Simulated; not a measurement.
# Li4H4Rh: the cost of one run

Computed with an electronic-structure code (DFT, PBE, plane-wave PAW, default files, scalar-relativistic, as far as a step names no other, unless a step's input says otherwise).

### 1 The starting structure

Symmetry: I4/m, No. 87, tetragonal system. The conventional cell has a = 6.338 Å, b = 6.338 Å, c = 4.113 Å, α = 90.00°, β = 90.00°, γ = 90.00°. Li (site symmetry m) has 4 H at 1.96 to 2.08 Å as nearest neighbours. Around H (site symmetry m) lie 1 Rh at 1.72 Å and 4 Li at 1.96 to 2.08 Å. Rh (site symmetry 4/m) has 4 H at 1.72 Å as nearest neighbours.

Coordinates:

```
Li H Rh
1.0
    -3.16900    3.16900    2.05650
     3.16900   -3.16900    2.05650
     3.16900    3.16900   -2.05650
Li H Rh
4 4 1
Direct
  0.77961 0.38403 0.16363
  0.61597 0.77961 0.39558
  0.22039 0.61597 0.83637
  0.38403 0.22039 0.60442
  0.73722 0.06478 0.80200
  0.93522 0.73722 0.67245
  0.26278 0.93522 0.19800
  0.06478 0.26278 0.32755
  0.00000 0.00000 0.00000
```

The earlier run gave: no gap over 0.1 eV on the mesh, largest force 0.013 eV/Å, pressure -1.1 GPa.

The printed gradients, by site:

| site | atoms | first shell | V_zz (10²¹ V/m²) | η | C_Q (MHz) |
| --- | --- | --- | --- | --- | --- |
| Li | 1, 2, 3, 4 | 5 H at 1.96–2.45 Å | 0.17 | 0.99 | -0.166 (⁷Li) |
| H | 5, 6, 7, 8 | 1 Rh at 1.72 Å, 4 Li at 1.96–2.08 Å | 0.67 | 0.22 | 0.046 (²H) |
| Rh | 9 | 4 H at 1.72 Å | 1.41 | 0.00 | – |

V_zz is the principal component of the electric field gradient with the largest magnitude, η = (V_xx − V_yy)/V_zz and C_Q = eQV_zz/h. Quadrupole moments are those of Pyykkö's year-2017 table. A dash under C_Q marks elements without a common quadrupolar isotope.

### 2 A check on settings: scf.n_extra_bands = 1, basis.xc_grid = 1, hamiltonian.xc = rpbe

Contents of input.yaml:

```yaml
crystal:
  lattice:
    - [-3.169, 3.169, 2.0565]
    - [3.169, -3.169, 2.0565]
    - [3.169, 3.169, -2.0565]
  atoms:
    - { symbol: Li, position: [0.7796073967, 0.3840257565, 0.1636331532] }
    - { symbol: Li, position: [0.6159742435, 0.7796073967, 0.3955816402] }
    - { symbol: Li, position: [0.2203926033, 0.6159742435, 0.8363668468] }
    - { symbol: Li, position: [0.3840257565, 0.2203926033, 0.6044183598] }
    - { symbol: H, position: [0.7372230157, 0.0647760996, 0.8019991153] }
    - { symbol: H, position: [0.9352239004, 0.7372230157, 0.6724469161] }
    - { symbol: H, position: [0.2627769843, 0.9352239004, 0.1980008847] }
    - { symbol: H, position: [0.0647760996, 0.2627769843, 0.3275530839] }
    - { symbol: Rh, position: [0.0, 0.0, 0.0] }
kpoints:
  mp_grid: { grid: [8, 8, 8] }
scf:
  occupations: { method: fermi_dirac, width: 0.05 }
  n_extra_bands: 1
hamiltonian:
  xc: rpbe
  pseudopotentials: { kind: paw }
output:
  forces: true
  stress: true
  populations: true
  efg:
    quadrupole_moments_barn: { Li: -0.0401, H: 0.00285783 }
    contact_densities: true
basis:
  xc_grid: 1
```

Run with:

```
$ dft run input.yaml --threads 1 --pin off --max-ram 2560MiB --backend cpu --events-out ev --progress --plain --runs-dir out
```

Q: Estimate wall time and peak memory on 1 thread of an x86-64 CPU, shared host.

About 4.4 s, with a peak of 0.48 GiB.
